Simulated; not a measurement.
**Ca2AlFeC6N6: from a guess to a relaxed structure**

Where does this trial cell of Ca2AlFeC6N6 go when cell and atoms are let free?

Method: DFT PBE, scalar-relativistic, plane waves, PAW.

## 1. The structure to begin with

It takes space group Fm-3m (No. 225, cubic). Conventional cell: a = 10.150 Å, b = 10.150 Å, c = 10.150 Å, α = 90.00°, β = 90.00°, γ = 90.00°. Ca (site symmetry -43m) has 12 N at 3.62 Å and 12 C at 3.65 Å in its first shell of neighbours. Al (site symmetry m-3m) is surrounded by 6 C at 1.87 Å. Around Fe (site symmetry m-3m) lie 6 N at 2.03 Å. C (site symmetry 4mm) is surrounded by 1 N at 1.17 Å and 1 Al at 1.87 Å. N (site symmetry 4mm) is surrounded by 1 C at 1.17 Å and 1 Fe at 2.03 Å.

As a file:

```cif
data_structure
_symmetry_space_group_name_H-M 'P 1'
_symmetry_Int_Tables_number 1
_cell_length_a 7.1771
_cell_length_b 7.1771
_cell_length_c 7.1771
_cell_angle_alpha 60.000
_cell_angle_beta 60.000
_cell_angle_gamma 60.000
_cell_volume 261.42
loop_
_atom_site_label
_atom_site_type_symbol
_atom_site_fract_x
_atom_site_fract_y
_atom_site_fract_z
_atom_site_occupancy
Ca1 Ca 0.25000 0.25000 0.25000 1
Ca2 Ca 0.75000 0.75000 0.75000 1
Al1 Al 0.00000 0.00000 0.00000 1
Fe1 Fe 0.50000 0.50000 0.50000 1
C1 C 0.81527 0.18473 0.18473 1
C2 C 0.18473 0.81527 0.18473 1
C3 C 0.18473 0.18473 0.81527 1
C4 C 0.18473 0.81527 0.81527 1
C5 C 0.81527 0.18473 0.81527 1
C6 C 0.81527 0.81527 0.18473 1
N1 N 0.70000 0.30000 0.30000 1
N2 N 0.30000 0.70000 0.30000 1
N3 N 0.30000 0.30000 0.70000 1
N4 N 0.30000 0.70000 0.70000 1
N5 N 0.70000 0.30000 0.70000 1
N6 N 0.70000 0.70000 0.30000 1
```

The cell is invented: cyanide-bridged rock-salt net of two metals, 2 guest cations a cell (Fm-3m, No. 225). Lengths come from tabulated atomic sizes and are only a guess.

## 2. A first look at the guess

Input file input.yaml:

```yaml
crystal:
  lattice:
    - [0.0, 5.075, 5.075]
    - [5.075, 0.0, 5.075]
    - [5.075, 5.075, 0.0]
  atoms:
    - { symbol: Ca, position: [0.25, 0.25, 0.25] }
    - { symbol: Ca, position: [0.75, 0.75, 0.75] }
    - { symbol: Al, position: [0.0, 0.0, 0.0] }
    - { symbol: Fe, position: [0.5, 0.5, 0.5], spin: 4.0 }
    - { symbol: C, position: [0.81527094, 0.18472906, 0.18472906] }
    - { symbol: C, position: [0.18472906, 0.81527094, 0.18472906] }
    - { symbol: C, position: [0.18472906, 0.18472906, 0.81527094] }
    - { symbol: C, position: [0.18472906, 0.81527094, 0.81527094] }
    - { symbol: C, position: [0.81527094, 0.18472906, 0.81527094] }
    - { symbol: C, position: [0.81527094, 0.81527094, 0.18472906] }
    - { symbol: "N", position: [0.7, 0.3, 0.3] }
    - { symbol: "N", position: [0.3, 0.7, 0.3] }
    - { symbol: "N", position: [0.3, 0.3, 0.7] }
    - { symbol: "N", position: [0.3, 0.7, 0.7] }
    - { symbol: "N", position: [0.7, 0.3, 0.7] }
    - { symbol: "N", position: [0.7, 0.7, 0.3] }
basis:
  ecutwfc: 420
kpoints:
  mp_grid: { grid: [4, 4, 4] }
hamiltonian:
  xc: pbe
scf:
  occupations: { method: gaussian, width: 0.1 }
  lower_state_search: "off"
output:
  forces: true
  stress: true
  eigenvalues: true
  populations: true
magnetization:
  spin_polarized: true
```

Run with:

```console
> dft run input.yaml --threads 1 --pin off --max-ram 2560MiB --backend cpu --events-out ev --progress --plain --runs-dir out
```

Standard output (excerpt; [...] marks lines left out):

```text
[...]
SCF converged after 26 iterations
Magnetization: 2.0150 μB (47.5075 up, 45.4925 down)
Absolute magnetization: 2.6229 μB (∫|ρ↑−ρ↓|, with the PAW one-centre terms)
Spin contamination: 0.1482 ħ² per cell (⟨S²⟩ above its minimum at these occupations)
[...]
Free energy (F): -12454.340812 eV
[...]
E sigma→0 (E₀):  -12454.314902 eV
Entropy (-TS):   -0.051820 eV (-3.239 meV/atom)
Fermi energy:    6.303844 eV
[...]
--- Forces (eV/Å), atoms counted from 1 ---
  atom   1  Ca    -0.00000000     0.00000000    -0.00000000
  atom   2  Ca     0.00000000     0.00000000    -0.00000000
  atom   3  Al    -0.00000000    -0.00000000     0.00000000
[...]
        0.000000      -0.000000       7.990200
  P = ⅓ Tr σ = 7.9902 GPa (79.902 kbar)
--- Band table (eV; the first three rows and the last of 16) ---
[...]
--- Löwdin populations: 16 sites ---
  site symbol       q [e]    m [muB]
     0     Ca      8.6800     0.1607
     1     Ca      8.6800     0.1607
     2     Al      2.4422     0.0204
     3     Fe     15.2404     1.6466
     4      C      4.2107    -0.0466
     5      C      4.2107    -0.0466
     6      C      4.2107    -0.0466
     7      C      4.2107    -0.0466
     8      C      4.2107    -0.0466
     9      C      4.2107    -0.0466
    10      N      5.2783     0.0208
    11      N      5.2783     0.0208
    12      N      5.2783     0.0208
    13      N      5.2783     0.0208
    14      N      5.2783     0.0208
    15      N      5.2783     0.0208
  spilling = 0.011004 (of n_electrons = 93.000000)
```

Run time: 18 s. Hardware: 1 thread of Intel Xeon 6975P-C (Granite Rapids), shared host; peak memory 0.7 GiB.

Site by site:

| atom | moment in the atom's sphere (μB) | Löwdin electrons |
| --- | --- | --- |
| Ca1 | 0.12 | 8.68 |
| Ca2 | 0.12 | 8.68 |
| Al3 | 0.00 | 2.44 |
| Fe4 | 1.65 | 15.24 |
| C5 | -0.01 | 4.21 |
| C6 | -0.01 | 4.21 |
| C7 | -0.01 | 4.21 |
| C8 | -0.01 | 4.21 |
| C9 | -0.01 | 4.21 |
| C10 | -0.01 | 4.21 |
| N11 | 0.01 | 5.28 |
| N12 | 0.01 | 5.28 |
| N13 | 0.01 | 5.28 |
| N14 | 0.01 | 5.28 |
| N15 | 0.01 | 5.28 |
| N16 | 0.01 | 5.28 |

The Löwdin counts miss 1.02 of the 93 electrons, which the atomic orbitals do not span, so they are no charges.

The probe gives pressure 8.0 GPa, largest force 1.72 eV/Å, gap on this mesh none (metal). A cheap, loose relaxation comes first.

(Continued in part 2 of 3.)
